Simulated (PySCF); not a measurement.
# AlH5SO3 (SMILES [OH][Al-]([OH])([OH])[SH2+]) at 3 levels

We compute a comparison of 3 runs (MP2/ANO-RCC-MB, MP2/ANO-RCC-VDZ, MP2/ANO-RCC-VDZP) of AlH5SO3. The job is set up through a Python script.

Program for the calculation: PySCF 2.14.0.

## Step 1: The system as given

The species is AlH5SO3 (10 atoms), meant as a singlet with charge 0. As SMILES, `[OH][Al-]([OH])([OH])[SH2+]`. Geometry: relaxed at PBE0-D4/def2-TZVP. This is one conformer, not always the lowest.

Bond lengths: O1–Al2 1.710 Å, Al2–O3 1.709 Å, Al2–O4 1.712 Å, Al2–S5 2.529 Å, O1–H6 0.955 Å, O3–H7 0.955 Å, O4–H8 0.955 Å, S5–H9 1.344 Å, S5–H10 1.344 Å. Some angles: O1–Al2–O3 119.7°, O1–Al2–O4 117.3°, O1–Al2–S5 97.0°, O3–Al2–O4 118.0°, O3–Al2–S5 96.5°, O4–Al2–S5 98.7°, Al2–O1–H6 121.0°, Al2–O3–H7 120.8°, Al2–O4–H8 120.4°, Al2–S5–H9 95.1°.

## Step 2: A single-point energy at MP2/ANO-RCC-MB (sfX2C) (run 1)

job.py reads:

```python
from pyscf import gto, scf, mp

mol = gto.M(
    atom=[
    ('O', (-1.809600, -0.372400, -0.491500)),
    ('Al', (-0.258200, -0.465500, 0.221000)),
    ('O', (-0.101700, -0.405000, 1.921700)),
    ('O', (0.972000, -1.252000, -0.673100)),
    ('S', (0.425500, 1.929400, -0.216200)),
    ('H', (-2.595400, -0.309500, 0.048000)),
    ('H', (0.548100, -0.940500, 2.372700)),
    ('H', (0.756500, -1.740800, -1.465200)),
    ('H', (1.746600, 1.688300, -0.159400)),
    ('H', (0.399300, 1.816800, -1.554900)),
],
    basis='ano-rcc-mb',
    verbose=3,
    max_memory=1860,
    charge=0,
)

mf = scf.RHF(mol)
mf = mf.x2c()
mf.conv_tol = 1e-10
mf.kernel()
if not mf.converged:
    mf = mf.newton().run(mf.mo_coeff, mf.mo_occ)

pt = mp.MP2(mf, frozen=13).run()
energy = pt.e_tot
print('E(%s) = %.9f' % ('MP2', energy))
```

Command:

```bash
$ OMP_NUM_THREADS=1 python job.py
```

Output:

```text
converged SCF energy = -868.478339047587
E(RMP2) = -868.633425564779  E_corr = -0.155086517192657
E(SCS-RMP2) = -868.641286767151  E_corr = -0.162947719564317
E(MP2) = -868.633425565
```

Wall time 6 s (1 thread of Arm Neoverse V1, shared host); peak memory 0.16 GiB.

## Step 3: The energy at MP2/ANO-RCC-VDZ (sfX2C) (run 2)

input.py reads:

```python
from pyscf import gto, scf, mp

molecule = gto.M(
    atom='''
O     -3.419648    -0.703734    -0.928800
Al    -0.487927    -0.879668     0.417629
O     -0.192185    -0.765339     3.631487
O      1.836814    -2.365937    -1.271975
S      0.804078     3.646038    -0.408559
H     -4.904595    -0.584870     0.090707
H      1.035759    -1.777287     4.483753
H      1.429578    -3.289635    -2.768827
H      3.300596     3.190425    -0.301222
H      0.754568     3.433254    -2.938335
''',
    unit='bohr',
    verbose=4,
    basis='ano-rcc-vdz',
    max_memory=1860,
    charge=0,
)

mf = scf.RHF(molecule)
mf = mf.sfx2c1e()
mf.conv_tol = 1e-10
mf.kernel()
if not mf.converged:
    mf = mf.newton().run(mf.mo_coeff, mf.mo_occ)

pt = mp.MP2(mf, frozen=13).run()
e_final = pt.e_tot
print('E = %.10f Eh' % e_final)
```

Command:

```bash
$ OMP_NUM_THREADS=1 python input.py
```

Output:

```text
PySCF version 2.14.0

[... 70 lines left out ...]
converged SCF energy = -868.721687904282
[... 1 line left out ...]
******** <class 'pyscf.mp.mp2.RMP2'> ********
nocc = 16, nmo = 50
frozen orbitals 13
E(RMP2) = -869.187107176846  E_corr = -0.465419272564231
E(SCS-RMP2) = -869.178320965989  E_corr = -0.456633061707152
E_corr(same-spin) = -0.117542383119144
E_corr(oppo-spin) = -0.347876889445087
E = -869.1871071768 Eh
```

Run time: 6.6 s. Hardware: 1 thread of Arm Neoverse V1, shared host; peak memory 0.17 GiB.

## Step 4: The energy at MP2/ANO-RCC-VDZP (sfX2C) (run 3)

start.xyz reads:

```xyz
10
AlH5O3S
O     -1.809600    -0.372400    -0.491500
Al    -0.258200    -0.465500     0.221000
O     -0.101700    -0.405000     1.921700
O      0.972000    -1.252000    -0.673100
S      0.425500     1.929400    -0.216200
H     -2.595400    -0.309500     0.048000
H      0.548100    -0.940500     2.372700
H      0.756500    -1.740800    -1.465200
H      1.746600     1.688300    -0.159400
H      0.399300     1.816800    -1.554900
```

calc.py reads:

```python
from pyscf import gto, scf, mp

system = gto.M(
    atom='start.xyz',
    max_memory=1860,
    spin=0,
    basis='ano-rcc-vdzp',
    verbose=4,
)

mf = scf.RHF(system)
mf = mf.sfx2c1e()
mf.conv_tol = 1e-10
mf.kernel()
if not mf.converged:
    mf = mf.newton().run(mf.mo_coeff, mf.mo_occ)

pt = mp.MP2(mf, frozen=13).run()
energy = pt.e_tot
print('E = %.10f Eh' % energy)
```

Command:

```bash
$ OMP_NUM_THREADS=1 python calc.py
```

Output:

```text
PySCF version 2.14.0

[... 70 lines left out ...]
converged SCF energy = -868.912480416138
[... 1 line left out ...]
******** <class 'pyscf.mp.mp2.RMP2'> ********
nocc = 16, nmo = 90
frozen orbitals 13
E(RMP2) = -869.717641626545  E_corr = -0.805161210407613
E(SCS-RMP2) = -869.692119055872  E_corr = -0.779638639734609
E_corr(same-spin) = -0.215255553178299
E_corr(oppo-spin) = -0.589905657229314
E = -869.7176416265 Eh
```

It took 32 s on 1 thread of Arm Neoverse V1, shared host; peak memory 0.32 GiB.

## Step 5: Overview of the runs

```
run                     level  energy (Eh)  dipole moment (D) of the reference  HOMO energy (eV)  LUMO energy (eV)  wall time
  1    MP2/ANO-RCC-MB (sfX2C)  -868.633426                                2.22            -12.46              5.97        6 s
  2   MP2/ANO-RCC-VDZ (sfX2C)  -869.187107                                2.41            -12.37              1.48      6.6 s
  3  MP2/ANO-RCC-VDZP (sfX2C)  -869.717642                                2.62            -11.96              1.71       32 s
```

## Step 6: Summary of results

| quantity | value |
| --- | --- |
| run 3: total energy | -869.71764 Eh |
| run 3: dipole moment (Hartree–Fock density) | 2.62 D |
| run 3: HOMO energy (Hartree–Fock orbitals) | -11.96 eV |
| run 3: LUMO energy (Hartree–Fock orbitals) | 1.71 eV |
| run 3: HOMO–LUMO gap (Hartree–Fock orbitals) | 13.67 eV |
| run 3: correlation energy (13 core orbitals frozen) | -805.2 mEh |

In words: In run 1 the basis is minimal, so the values are rough. All runs together took 45 s, the longest 32 s.
